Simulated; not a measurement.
# SrNbO3: what a guessed cell relaxes into, part 2 of 4

Where does this trial cell of SrNbO3 go when cell and atoms are let free, and does the end survive a random kick?

DFT PBE, scalar-relativistic, plane waves, PAW. The steps go on from the part before.

## Step 3: Coarse relaxation

The input, input.yaml:

```yaml
crystal:
  lattice:
    - [2.8793734, -2.9184726, 0.0]
    - [2.8793734, 2.9184726, 0.0]
    - [0.0, 0.0, 3.86336894]
  atoms:
    - { symbol: Sr, position: [0.0, 0.0, 0.5] }
    - { symbol: Nb, position: [0.5, 0.5, 0.0] }
    - { symbol: O, position: [0.5, 0.0, 0.0] }
    - { symbol: O, position: [0.0, 0.5, 0.0] }
    - { symbol: O, position: [0.5, 0.5, 0.5] }
basis:
  ecutwfc: 420
kpoints:
  mp_grid: { grid: [4, 4, 4] }
hamiltonian:
  xc: pbe
scf:
  occupations: { method: gaussian, width: 0.1 }
  lower_state_search: "off"
output:
  forces: true
  stress: true
  eigenvalues: true
relax:
  adjacent_minimum: "off"
  f_tol: 0.04
  max_steps: 70
  cell: { stress_tol: 0.4 }
```

Run with:

```console
$ dft run input.yaml --threads 1 --pin off --max-ram 2560MiB --backend cpu --events-out ev --progress --plain --runs-dir out
```

Log:

```text
Warning: RAYON_NUM_THREADS=1 ignored (pool sized by the plan → 1); use --threads N
Engine: dft, x86_64-unknown-linux-gnu
Pseudopotentials: kind: paw
Pseudopotential: Sr, paw, valence charge 10, recommended cutoff 420 eV (normal), Sr.paw
Pseudopotential: Nb, paw, valence charge 13, recommended cutoff 420 eV (normal), Nb.paw
Pseudopotential: O, paw, valence charge 6, recommended cutoff 420 eV (normal), O.paw
Functional definition: PBE
  parameter kappa = 0.804
  parameter beta = 0.06672455060314922
  exchange = pbe_x(kappa = kappa, mu = beta*pi^2/3)
  correlation = pbe_c(beta = beta)
Crystal: 5 atoms, lattice volume = 64.931 Å³
Basis set: ecut = 420 eV, 1285 PW (Γ), exchange–correlation on 60×60×54 points (8 copies of the dense FFT grid, shifted against one another)
Bands: 26, of which v1, the nominal top of the filled ones, is band 21 counted from 1 (20 counted from 0)
Symmetry: 8 space group operations
Space group: Cmmm (ITA 65), of the structure as read, at distance tolerance 4.0e-5 Å
k-points: 21 of 64
Non-local potential: Sr, projectors of the file, l = 0: 3, l = 1: 2, l = 2: 2
Non-local potential: Nb, projectors of the file, l = 0: 3, l = 1: 2, l = 2: 2, l = 3: 1
Non-local potential: O, projectors of the file, l = 0: 2, l = 1: 2, l = 2: 1
PAW form: soft (Blöchl's): semilocal exchange-correlation on the pseudo side does not see the compensation charge
PAW one-centre angular grid: Sr, 110 points (default); XC on 64 Gauss nodes
PAW one-centre angular grid: Nb, 590 points (default); XC on 64 Gauss nodes
PAW one-centre angular grid: O, 110 points (default); XC on 64 Gauss nodes
Initial density: superposition of atomic densities (neutral atoms: chi_scale 0, normalization atom), corrected by the library's trained network
Initial wavefunctions: pseudopotential atomic-orbital guess
Functional: x = pbe(κ = 0.804, μ = 0.2195149727645171), c = pbe(β = 0.06672455060314922)
SCF iter   1: F=—  HF=-9805.235137 eV  |F-HF|=—  |Δ(HF+E_count)|=         —  Δρ=4.48e-3  dr2=1.28e-2  ethr=1.77e-3  ⟨swp⟩=7.3  Hψ=2919  notcnv=0
preconditioner: auto → Resta (q_TF=auto, 2.527 Å⁻¹)  ε∞=4.6  [insulator: Δε(μ)=0.101 eV  Ē_g=13.449 eV  σ=0.100 eV  W_gap=0.52  n_scr=18 (ndim 8)  ℏωp=25.7 eV  f_vac=0.001  D(μ)=2.83/eV (n_scr^D=26)  ε∞_Penn≈4.6]
SCF iter   2: F=—  HF=-9805.234471 eV  |F-HF|=—  |Δ(HF+E_count)|=   6.67e-4  Δρ=2.17e-3  dr2=1.85e-3  ethr=3.13e-5  ⟨swp⟩=2.0  Hψ=902  notcnv=0  defer=1
SCF iter   3: F=—  HF=-9805.234208 eV  |F-HF|=—  |Δ(HF+E_count)|=   2.63e-4  Δρ=7.59e-4  dr2=4.81e-4  ethr=4.50e-6  ⟨swp⟩=2.0  Hψ=750  notcnv=0  defer=1
SCF iter   4: F=—  HF=-9805.234146 eV  |F-HF|=—  |Δ(HF+E_count)|=   6.15e-5  Δρ=2.67e-4  dr2=6.60e-5  ethr=1.17e-6  ⟨swp⟩=2.2  Hψ=781  notcnv=0  defer=1
SCF iter   5: F=—  HF=-9805.233802 eV  |F-HF|=—  |Δ(HF+E_count)|=   3.44e-4  Δρ=1.20e-4  dr2=9.79e-6  ethr=1.61e-7  ⟨swp⟩=2.1  Hψ=896  notcnv=0  defer=1
SCF iter   6: F=—  HF=-9805.233801 eV  |F-HF|=—  |Δ(HF+E_count)|=   6.48e-7  Δρ=4.76e-5  dr2=1.28e-6  ethr=2.39e-8  ⟨swp⟩=2.0  Hψ=836  notcnv=0  defer=1
SCF iter   7: F=—  HF=-9805.233801 eV  |F-HF|=—  |Δ(HF+E_count)|=   7.03e-8  Δρ=1.15e-5  dr2=1.13e-7  ethr=3.13e-9  ⟨swp⟩=2.0  Hψ=747  notcnv=0  defer=1
SCF iter   8: F=-9805.233801 eV  HF=-9805.233801 eV  |F-HF|=5.27e-9  |Δ(HF+E_count)|=   6.20e-8  Δρ=2.69e-6  dr2=5.54e-9  ethr=2.44e-10  ⟨swp⟩=7.7  Hψ=2248  notcnv=0
SCF 1 converged in 8 iterations: F = -9805.233801 eV  dr2 = 5.54e-9
relax step   1: F+E_penalty+E_count = -9805.23380137 eV  Δ(F+E_penalty+E_count) = +0.000e0 eV  max|allowed force component| = 7.636e-29 eV/Å  Δτ_max = 0.0000 Å  P = +7.509 GPa  Ω = 64.931 Å³  (8 SCF iters, dr2 threshold 1.00e-7 eV, accepted)
Crystal: 5 atoms, lattice volume = 67.705 Å³
Basis set: ecut = 420 eV, 1333 PW (Γ), exchange–correlation on 60×60×54 points (8 copies of the dense FFT grid, shifted against one another)
Initial density: handed on by an earlier stage of this run
Initial wavefunctions: those handed on with the density
iter 1 solved again at ethr=4.64e-5 eV; its pass at ethr=3.10e-3 eV (dr2=1.90e-2 eV) is discarded
SCF iter   1: F=—  HF=-9805.349288 eV  |F-HF|=—  |Δ(HF+E_count)|=         —  Δρ=6.85e-3  dr2=1.92e-2  ethr=4.64e-5  ⟨swp⟩=1.7  Hψ=3330  notcnv=0
preconditioner: auto → Kerker (q_TF=auto, 2.509 Å⁻¹)  [metal: Δε(μ)=0.081 eV  Ē_g=13.179 eV  σ=0.100 eV  W_gap=0.43  n_scr=18 (ndim 8)  ℏωp=25.1 eV  f_vac=0.006  D(μ)=3.69/eV (n_scr^D=30)]
SCF iter   2: F=—  HF=-9805.345452 eV  |F-HF|=—  |Δ(HF+E_count)|=   3.84e-3  Δρ=2.80e-3  dr2=4.22e-3  ethr=4.64e-5  ⟨swp⟩=2.0  Hψ=848  notcnv=0
SCF iter   3: F=—  HF=-9805.344904 eV  |F-HF|=—  |Δ(HF+E_count)|=   5.48e-4  Δρ=1.48e-3  dr2=1.51e-3  ethr=1.03e-5  ⟨swp⟩=1.0  Hψ=546  notcnv=0
SCF iter   4: F=—  HF=-9805.344673 eV  |F-HF|=—  |Δ(HF+E_count)|=   2.31e-4  Δρ=3.76e-4  dr2=1.79e-4  ethr=3.69e-6  ⟨swp⟩=2.4  Hψ=913  notcnv=0
SCF iter   5: F=—  HF=-9805.344323 eV  |F-HF|=—  |Δ(HF+E_count)|=   3.50e-4  Δρ=2.35e-4  dr2=3.23e-5  ethr=4.36e-7  ⟨swp⟩=2.1  Hψ=780  notcnv=0
SCF iter   6: F=—  HF=-9805.344321 eV  |F-HF|=—  |Δ(HF+E_count)|=   2.46e-6  Δρ=1.10e-4  dr2=7.87e-6  ethr=7.89e-8  ⟨swp⟩=2.0  Hψ=852  notcnv=0
SCF iter   7: F=—  HF=-9805.344322 eV  |F-HF|=—  |Δ(HF+E_count)|=   8.11e-7  Δρ=3.08e-5  dr2=1.06e-6  ethr=1.92e-8  ⟨swp⟩=2.1  Hψ=712  notcnv=0
SCF iter   8: F=-9805.344322 eV  HF=-9805.344322 eV  |F-HF|=3.99e-8  |Δ(HF+E_count)|=   5.78e-7  Δρ=9.37e-6  dr2=9.15e-8  ethr=1.22e-9  ⟨swp⟩=6.8  Hψ=2364  notcnv=0
SCF 2 converged in 8 iterations: F = -9805.344322 eV  dr2 = 9.15e-8
relax step   2: F+E_penalty+E_count = -9805.34432241 eV  Δ(F+E_penalty+E_count) = -1.105e-1 eV  max|allowed force component| = 1.972e-30 eV/Å  Δτ_max = 0.0000 Å  P = -1.219 GPa  Ω = 67.705 Å³  energy of the carried Pulay correction = -9.039e-3 eV  (8 SCF iters, dr2 threshold 5.00e-7 eV, accepted)
Crystal: 5 atoms, lattice volume = 67.317 Å³
Basis set: ecut = 420 eV, 1341 PW (Γ), exchange–correlation on 60×60×54 points (8 copies of the dense FFT grid, shifted against one another)
iter 1 solved again at ethr=4.54e-6 eV; its pass at ethr=3.10e-3 eV (dr2=1.86e-3 eV) is discarded
SCF iter   1: F=—  HF=-9805.360700 eV  |F-HF|=—  |Δ(HF+E_count)|=         —  Δρ=2.15e-3  dr2=1.95e-3  ethr=4.54e-6  ⟨swp⟩=2.0  Hψ=3308  notcnv=0
preconditioner: auto → Kerker (q_TF=auto, 2.512 Å⁻¹)  [metal: Δε(μ)=0.063 eV  Ē_g=13.230 eV  σ=0.100 eV  W_gap=0.34  n_scr=18 (ndim 8)  ℏωp=25.2 eV  f_vac=0.003  D(μ)=4.30/eV (n_scr^D=32)]
SCF iter   2: F=—  HF=-9805.360384 eV  |F-HF|=—  |Δ(HF+E_count)|=   3.15e-4  Δρ=1.07e-3  dr2=6.91e-4  ethr=4.54e-6  ⟨swp⟩=1.2  Hψ=550  notcnv=0
SCF iter   3: F=—  HF=-9805.360253 eV  |F-HF|=—  |Δ(HF+E_count)|=   1.31e-4  Δρ=5.05e-4  dr2=2.00e-4  ethr=1.68e-6  ⟨swp⟩=2.5  Hψ=809  notcnv=0
SCF iter   4: F=—  HF=-9805.359876 eV  |F-HF|=—  |Δ(HF+E_count)|=   3.78e-4  Δρ=1.82e-4  dr2=3.31e-5  ethr=4.89e-7  ⟨swp⟩=2.0  Hψ=740  notcnv=0
SCF iter   5: F=—  HF=-9805.359872 eV  |F-HF|=—  |Δ(HF+E_count)|=   3.45e-6  Δρ=6.56e-5  dr2=2.71e-6  ethr=8.08e-8  ⟨swp⟩=2.7  Hψ=946  notcnv=0
SCF iter   6: F=-9805.359873 eV  HF=-9805.359873 eV  |F-HF|=4.13e-8  |Δ(HF+E_count)|=   9.24e-7  Δρ=2.39e-5  dr2=4.89e-7  ethr=1.22e-9  ⟨swp⟩=4.7  Hψ=2534  notcnv=0
SCF 3 converged in 6 iterations: F = -9805.359873 eV  dr2 = 4.89e-7
relax step   3: F+E_penalty+E_count = -9805.35987308 eV  Δ(F+E_penalty+E_count) = -1.555e-2 eV  max|allowed force component| = 7.005e-29 eV/Å  Δτ_max = 0.0000 Å  P = -0.382 GPa  Ω = 67.317 Å³  energy of the carried Pulay correction = -7.920e-3 eV  (6 SCF iters, dr2 threshold 5.00e-7 eV, accepted)
Crystal: 5 atoms, lattice volume = 67.121 Å³
iter 1 solved again at ethr=1.08e-5 eV; its pass at ethr=3.10e-3 eV (dr2=4.41e-3 eV) is discarded
SCF iter   1: F=—  HF=-9805.367812 eV  |F-HF|=—  |Δ(HF+E_count)|=         —  Δρ=3.11e-3  dr2=4.59e-3  ethr=1.08e-5  ⟨swp⟩=2.0  Hψ=3202  notcnv=0
preconditioner: auto → Resta (q_TF=auto, 2.513 Å⁻¹)  ε∞=4.6  [insulator: Δε(μ)=0.113 eV  Ē_g=13.229 eV  σ=0.100 eV  W_gap=0.55  n_scr=18 (ndim 8)  ℏωp=25.2 eV  f_vac=0.003  D(μ)=4.64/eV (n_scr^D=56)  ε∞_Penn≈4.6]
SCF iter   2: F=—  HF=-9805.366993 eV  |F-HF|=—  |Δ(HF+E_count)|=   8.19e-4  Δρ=1.26e-3  dr2=1.02e-3  ethr=1.08e-5  ⟨swp⟩=1.0  Hψ=546  notcnv=0
SCF iter   3: F=—  HF=-9805.366746 eV  |F-HF|=—  |Δ(HF+E_count)|=   2.47e-4  Δρ=2.55e-4  dr2=8.53e-5  ethr=2.48e-6  ⟨swp⟩=1.3  Hψ=580  notcnv=0
SCF iter   4: F=—  HF=-9805.366402 eV  |F-HF|=—  |Δ(HF+E_count)|=   3.43e-4  Δρ=1.33e-4  dr2=8.28e-6  ethr=2.08e-7  ⟨swp⟩=2.8  Hψ=952  notcnv=0
SCF iter   5: F=—  HF=-9805.366402 eV  |F-HF|=—  |Δ(HF+E_count)|=   1.96e-7  Δρ=3.61e-5  dr2=5.88e-7  ethr=2.02e-8  ⟨swp⟩=2.0  Hψ=837  notcnv=0
SCF iter   6: F=-9805.366403 eV  HF=-9805.366403 eV  |F-HF|=3.73e-8  |Δ(HF+E_count)|=   2.55e-7  Δρ=7.84e-6  dr2=4.13e-8  ethr=1.22e-9  ⟨swp⟩=5.8  Hψ=2226  notcnv=0
SCF 4 converged in 6 iterations: F = -9805.366403 eV  dr2 = 4.13e-8
relax step   4: F+E_penalty+E_count = -9805.36640256 eV  Δ(F+E_penalty+E_count) = -6.529e-3 eV  max|allowed force component| = 6.626e-30 eV/Å  Δτ_max = 0.0000 Å  P = +0.008 GPa  Ω = 67.121 Å³  energy of the carried Pulay correction = -7.407e-3 eV  (6 SCF iters, dr2 threshold 5.00e-7 eV, accepted)
Basis set: ecut = 420 eV, 1341 PW (Γ), exchange–correlation on 60×60×60 points (8 copies of the dense FFT grid, shifted against one another)
Initial wavefunctions: pseudopotential atomic-orbital guess (no wavefunctions were taken with the density)
iter 1 solved again at ethr=1.43e-6 eV; its pass at ethr=3.10e-3 eV (dr2=5.86e-4 eV) is discarded
SCF iter   1: F=—  HF=-9805.378746 eV  |F-HF|=—  |Δ(HF+E_count)|=         —  Δρ=5.14e-4  dr2=2.37e-5  ethr=1.43e-6  ⟨swp⟩=3.3  Hψ=4226  notcnv=0
preconditioner: auto → Resta (q_TF=auto, 2.513 Å⁻¹)  ε∞=4.6  [insulator: Δε(μ)=0.105 eV  Ē_g=13.228 eV  σ=0.100 eV  W_gap=0.50  n_scr=18 (ndim 8)  ℏωp=25.2 eV  f_vac=0.004  D(μ)=4.59/eV (n_scr^D=56)  ε∞_Penn≈4.6]
SCF iter   2: F=—  HF=-9805.378931 eV  |F-HF|=—  |Δ(HF+E_count)|=   1.85e-4  Δρ=2.55e-4  dr2=5.02e-6  ethr=5.79e-8  ⟨swp⟩=2.0  Hψ=919  notcnv=0
SCF iter   3: F=—  HF=-9805.378987 eV  |F-HF|=—  |Δ(HF+E_count)|=   5.59e-5  Δρ=4.24e-5  dr2=1.50e-7  ethr=1.22e-8  ⟨swp⟩=2.0  Hψ=868  notcnv=0
SCF iter   4: F=—  HF=-9805.378980 eV  |F-HF|=—  |Δ(HF+E_count)|=   7.07e-6  Δρ=2.87e-6  dr2=2.60e-9  ethr=3.67e-10  ⟨swp⟩=2.0  Hψ=873  notcnv=0
iter 5 did not close the SCF: its close was put off for the readings that it lacked (scf_convergence_deferred on its scf_iter line)
SCF iter   5: F=-9805.378980 eV  HF=-9805.378980 eV  |F-HF|=1.64e-11  |Δ(HF+E_count)|=   3.62e-9  Δρ=3.46e-7  dr2=4.97e-11  ethr=6.34e-12  ⟨swp⟩=2.0  Hψ=882  notcnv=0
SCF iter   6: F=-9805.378980 eV  HF=-9805.378980 eV  |F-HF|=1.82e-12  |Δ(HF+E_count)|=  2.91e-11  Δρ=8.59e-8  dr2=4.15e-12  ethr=1.00e-12  ⟨swp⟩=2.5  Hψ=1654  notcnv=0
SCF 5 converged in 6 iterations: F = -9805.378980 eV  dr2 = 4.15e-12
relax step   5: F+E_penalty+E_count = -9805.37897979 eV  Δ(F+E_penalty+E_count) = -1.258e-2 eV  max|allowed force component| = 1.128e-29 eV/Å  Δτ_max = 0.0000 Å  P = +0.299 GPa  Ω = 67.121 Å³  stress off target by 9.59e-1 GPa  SCF on the basis re-selected at this cell (its energy is not comparable with the rows above)  (6 SCF iters)
basis re-selected at this cell: Δ(F+E_penalty+E_count) = -1.258e-2 eV, ΔP = +0.292 GPa vs the last step (what re-selecting the basis moved, of the pressure what is left beyond the Pulay correction that the steps carried, after the strain that the cell walked since its last selection, with what the two solves' SCF thresholds leave and, on support functions, any second-order correction that the steps lacked; it is no measure of the basis error at this ecutwfc). The dense FFT grid was sized anew with the basis: this SCF ran on 30×30×30 points, the steps before it on 30×30×27, so part of this shift can come from that change (see relax.cell in the input reference). This SCF's stress stands 9.59e-1 GPa from its target on what of the cell is left free (relax.cell.stress_tol is 4.00e-1 GPa) and its largest allowed force component is 1.13e-29 eV/Å (relax.f_tol is 4.00e-2 eV/Å): not within both, so this SCF does not close the relaxation
Crystal: 5 atoms, lattice volume = 67.221 Å³
Basis set: ecut = 420 eV, 1357 PW (Γ), exchange–correlation on 60×60×60 points (8 copies of the dense FFT grid, shifted against one another)
iter 1 solved again at ethr=4.81e-6 eV; its pass at ethr=3.10e-3 eV (dr2=1.97e-3 eV) is discarded
SCF iter   1: F=—  HF=-9805.380169 eV  |F-HF|=—  |Δ(HF+E_count)|=         —  Δρ=2.03e-3  dr2=2.00e-3  ethr=4.81e-6  ⟨swp⟩=1.9  Hψ=3043  notcnv=0
preconditioner: auto → Resta (q_TF=auto, 2.512 Å⁻¹)  ε∞=4.6  [insulator: Δε(μ)=0.141 eV  Ē_g=13.218 eV  σ=0.100 eV  W_gap=0.65  n_scr=18 (ndim 8)  ℏωp=25.2 eV  f_vac=0.003  D(μ)=4.65/eV (n_scr^D=56)  ε∞_Penn≈4.6]
SCF iter   2: F=—  HF=-9805.379821 eV  |F-HF|=—  |Δ(HF+E_count)|=   3.49e-4  Δρ=7.89e-4  dr2=4.11e-4  ethr=4.81e-6  ⟨swp⟩=1.0  Hψ=547  notcnv=0
SCF iter   3: F=—  HF=-9805.379769 eV  |F-HF|=—  |Δ(HF+E_count)|=   5.12e-5  Δρ=1.63e-4  dr2=3.69e-5  ethr=1.00e-6  ⟨swp⟩=1.3  Hψ=587  notcnv=0
SCF iter   4: F=—  HF=-9805.379763 eV  |F-HF|=—  |Δ(HF+E_count)|=   6.29e-6  Δρ=7.97e-5  dr2=2.99e-6  ethr=9.01e-8  ⟨swp⟩=2.3  Hψ=775  notcnv=0
iter 5 did not close the SCF: its close was put off for the readings that it lacked (scf_convergence_deferred on its scf_iter line)
SCF iter   5: F=-9805.379763 eV  HF=-9805.379763 eV  |F-HF|=7.19e-8  |Δ(HF+E_count)|=   2.67e-8  Δρ=2.17e-5  dr2=2.03e-7  ethr=7.29e-9  ⟨swp⟩=2.0  Hψ=826  notcnv=0
SCF iter   6: F=-9805.379763 eV  HF=-9805.379763 eV  |F-HF|=1.44e-8  |Δ(HF+E_count)|=   8.48e-8  Δρ=4.21e-6  dr2=1.45e-8  ethr=4.95e-10  ⟨swp⟩=2.8  Hψ=2078  notcnv=0
SCF 6 converged in 6 iterations: F = -9805.379763 eV  dr2 = 1.45e-8
relax step   6: F+E_penalty+E_count = -9805.37976313 eV  Δ(F+E_penalty+E_count) = -7.833e-4 eV  max|allowed force component| = 4.481e-29 eV/Å  Δτ_max = 0.0000 Å  P = +0.021 GPa  Ω = 67.221 Å³  energy of the carried Pulay correction = -3.341e-4 eV  (6 SCF iters, dr2 threshold 5.00e-7 eV, accepted)
iter 1 solved again at ethr=1.14e-6 eV; its pass at ethr=3.10e-3 eV (dr2=4.66e-4 eV) is discarded
SCF iter   1: F=—  HF=-9805.380153 eV  |F-HF|=—  |Δ(HF+E_count)|=         —  Δρ=8.05e-5  dr2=3.01e-7  ethr=1.14e-6  ⟨swp⟩=3.1  Hψ=4271  notcnv=0
eigensolver tolerance schedule: the retry pair's looser diagonalisation over-reported the residual by 1547.23 of it (diagonalisation noise at 1.31 of the residual, at the tolerance the schedule requests for it); recorded, not acted on — ethr = c·dr2/N_el stays at c = 1.0e-1
preconditioner: auto → Resta (q_TF=auto, 2.512 Å⁻¹)  ε∞=4.6  [insulator: Δε(μ)=0.147 eV  Ē_g=13.218 eV  σ=0.100 eV  W_gap=0.67  n_scr=18 (ndim 8)  ℏωp=25.2 eV  f_vac=0.003  D(μ)=4.66/eV (n_scr^D=56)  ε∞_Penn≈4.6]
SCF iter   2: F=—  HF=-9805.380223 eV  |F-HF|=—  |Δ(HF+E_count)|=   6.95e-5  Δρ=4.11e-5  dr2=8.10e-8  ethr=7.34e-10  ⟨swp⟩=3.3  Hψ=1230  notcnv=0
SCF iter   3: F=—  HF=-9805.380230 eV  |F-HF|=—  |Δ(HF+E_count)|=   7.29e-6  Δρ=9.90e-6  dr2=7.14e-9  ethr=1.97e-10  ⟨swp⟩=2.0  Hψ=859  notcnv=0
iter 4 did not close the SCF: its close was put off for the readings that it lacked (scf_convergence_deferred on its scf_iter line)
SCF iter   4: F=-9805.380230 eV  HF=-9805.380230 eV  |F-HF|=6.17e-10  |Δ(HF+E_count)|=   4.16e-7  Δρ=1.13e-6  dr2=5.43e-10  ethr=1.74e-11  ⟨swp⟩=2.0  Hψ=869  notcnv=0
iter 5 did not close the SCF: its close was put off for the readings that it lacked (scf_convergence_deferred on its scf_iter line)
SCF iter   5: F=-9805.380230 eV  HF=-9805.380230 eV  |F-HF|=3.89e-10  |Δ(HF+E_count)|=  3.04e-10  Δρ=5.89e-7  dr2=1.64e-10  ethr=1.32e-12  ⟨swp⟩=2.3  Hψ=806  notcnv=0
SCF iter   6: F=-9805.380230 eV  HF=-9805.380230 eV  |F-HF|=3.64e-12  |Δ(HF+E_count)|=  4.22e-10  Δρ=7.80e-8  dr2=3.45e-12  ethr=1.00e-12  ⟨swp⟩=2.8  Hψ=1776  notcnv=0
SCF 7 converged in 6 iterations: F = -9805.380230 eV  dr2 = 3.45e-12
relax step   7: F+E_penalty+E_count = -9805.38023027 eV  Δ(F+E_penalty+E_count) = -4.671e-4 eV  max|allowed force component| = 5.427e-29 eV/Å  Δτ_max = 0.0000 Å  P = +0.025 GPa  Ω = 67.221 Å³  stress off target by 4.62e-2 GPa  SCF on the basis re-selected at this cell (its energy is not comparable with the rows above)  (6 SCF iters)
basis re-selected at this cell: Δ(F+E_penalty+E_count) = -4.671e-4 eV, ΔP = +0.003 GPa vs the last step (what re-selecting the basis moved, of the pressure what is left beyond the Pulay correction that the steps carried, after the strain that the cell walked since its last selection, with what the two solves' SCF thresholds leave and, on support functions, any second-order correction that the steps lacked; it is no measure of the basis error at this ecutwfc). This SCF's stress stands 4.62e-2 GPa from its target on what of the cell is left free (relax.cell.stress_tol is 4.00e-1 GPa) and its largest allowed force component is 5.43e-29 eV/Å (relax.f_tol is 4.00e-2 eV/Å): within both
SCF converged after 6 iterations
Free energy (F): -9805.380230 eV
Harris-Foulkes:  -9805.380230 eV  (|F-HF|=3.64e-12)
Internal energy: -9805.356923 eV  (E = F + TS)
E sigma→0 (E₀):  -9805.368577 eV
Entropy (-TS):   -0.023307 eV (-4.661 meV/atom)
Fermi energy:    13.373123 eV
--- Per-component energies (eV) ---
  E_band       = -176.126200
  E_kinetic    = 1167.087683
  E_local      = -2477.124204  (includes V_loc(G=0)·N_el)
  E_nonlocal   = 462.028432
  E_hartree    = 792.880210
  E_xc         = -572.287796
  E_vxc        = -660.188510  (∫ρ·V_xc dr)
  E_paw        = -6241.019258  (= ΣΔE_a)
  E_vpaw       = -253.697403  (= ΣTr[D̂ρ^β])
  E_aug_tail   = 0.007380  (compensation charges beyond the density's cutoff)
  E_ewald      = -2936.929372
  E_smearing   = -0.023307  (= −TS)
  E_closure    = 0.000000  (closes the sum)
  Σ components = -9805.380230   (vs F -9805.380230, Δ=0.00e0)
--- Forces (eV/Å), atoms counted from 1 ---
  atom   1  Sr    -0.00000000     0.00000000     0.00000000
  atom   2  Nb     0.00000000     0.00000000     0.00000000
  atom   3  O     -0.00000000    -0.00000000     0.00000000
  atom   4  O      0.00000000    -0.00000000     0.00000000
  atom   5  O     -0.00000000     0.00000000     0.00000000
  max |Σ_I F_I| component: 2.52e-29 eV/Å
--- Stress (GPa, compression-positive) ---
        0.046197       0.000000       0.000000
        0.000000       0.035889       0.000000
        0.000000       0.000000      -0.007588
  P = ⅓ Tr σ = 0.0248 GPa (0.248 kbar)
--- Band table (eV; the first three rows and the last of 21) ---
  k-point 0: bands = ["-43.5279", "-23.3249", "-19.7040", "-19.7039", "-19.7021", "-7.2590", "-6.7324", "-6.7285", "-5.2913", "-5.2907", "-5.2907", "7.5288", "7.5309", "7.5312", "8.5889", "8.5912", "8.5915", "9.2235", "9.2238", "9.2242", "12.0396", "12.0399", "12.0402", "14.8367", "14.9875", "14.9900"]
  k-point 1: bands = ["-43.5270", "-23.3203", "-19.7699", "-19.7015", "-19.7014", "-7.3447", "-6.7193", "-6.4085", "-5.2792", "-5.2792", "-5.0547", "6.5487", "7.4326", "7.4329", "7.9738", "7.9926", "7.9928", "8.2422", "9.0769", "9.0774", "12.1681", "13.3190", "13.3192", "15.6872", "15.7656", "16.0347"]
  k-point 2: bands = ["-43.5260", "-23.3157", "-19.8358", "-19.6990", "-19.6989", "-7.4971", "-6.7061", "-5.9269", "-5.2676", "-5.2675", "-4.8590", "5.3227", "7.3632", "7.3633", "7.4053", "7.5079", "7.5083", "7.9425", "9.0112", "9.0117", "12.3091", "14.5460", "14.5461", "16.0101", "16.5391", "16.6195"]
  k-point 20: bands = ["-43.5223", "-23.2916", "-19.8330", "-19.8329", "-19.8304", "-5.9053", "-5.9052", "-5.9029", "-5.4674", "-5.4674", "-5.4672", "5.2305", "5.2361", "5.6080", "5.9683", "5.9724", "5.9727", "9.6460", "9.6468", "9.6469", "15.7534", "15.7536", "15.7559", "16.1673", "16.1678", "16.1700"]
--- Relaxed structure (5 steps of the walk, 5 accepted, 2 SCFs on fresh bases) ---
  F+E_penalty+E_count = -9805.38023027 eV   max|allowed force component| = 5.427e-29 eV/Å   (the final SCF, on the basis selected at the relaxed cell)
  cell:  # Å, volume = 67.2209 Å³
    - [2.8745897932251174, -2.8748503307558484, -8.162763584676465e-18]
    - [2.8745897932251174, 2.8748503307558484, -8.162763584676462e-18]
    - [-1.0952302086836707e-17, 2.2214573839234094e-33, 4.067086428407912]
  atoms:
    - { symbol: Sr, position: [-1.925929944387236e-34, -1.925929944387236e-34, 0.4999999999999999] }
    - { symbol: Nb, position: [0.49999999999999994, 0.49999999999999994, 0.0] }
    - { symbol: O, position: [0.49999999999999994, -1.911715935364398e-36, 0.0] }
    - { symbol: O, position: [-1.911715935364398e-36, 0.49999999999999994, 0.0] }
    - { symbol: O, position: [0.49999999999999994, 0.49999999999999994, 0.4999999999999999] }
```

Run time: 18 s. Hardware: 1 thread of Intel Xeon at 2.70GHz, shared host; peak memory 0.38 GiB.

Step by step:

| step | E - E(step 1) (eV/cell) | largest force component (eV/Å) | pressure (GPa) | volume (Å³) |
| --- | --- | --- | --- | --- |
| 1 | 0.0000 | 0.0000 | 7.51 | 64.93 |
| 2 | -0.1105 | 0.0000 | -1.22 | 67.71 |
| 3 | -0.1261 | 0.0000 | -0.38 | 67.32 |
| 4 | -0.1326 | 0.0000 | 0.01 | 67.12 |
| 5 | -0.1452 | 0.0000 | 0.30 | 67.12 |
| 6 | -0.1460 | 0.0000 | 0.02 | 67.22 |
| 7 | -0.1464 | 0.0000 | 0.02 | 67.22 |

Step 1 is the start. Steps 5, 7 each repeat the geometry before them on a plane-wave basis chosen anew, so the energy can jump there without any move.

Lengths and angles in the start's conventional setting:

|  | before | after | change |
| --- | --- | --- | --- |
| a (Å) | 5.759 | 5.749 | -0.2 % |
| b (Å) | 5.837 | 5.750 | -1.5 % |
| c (Å) | 3.863 | 4.067 | +5.3 % |
| volume (Å³/atom) | 12.99 | 13.44 | +3.5 % |
| shortest distance (Å) | 1.932 | 2.033 | +5.2 % |
| space group (0.01 Å) | Cmmm | Pm-3m | changed |

[end of part 2 of 4]
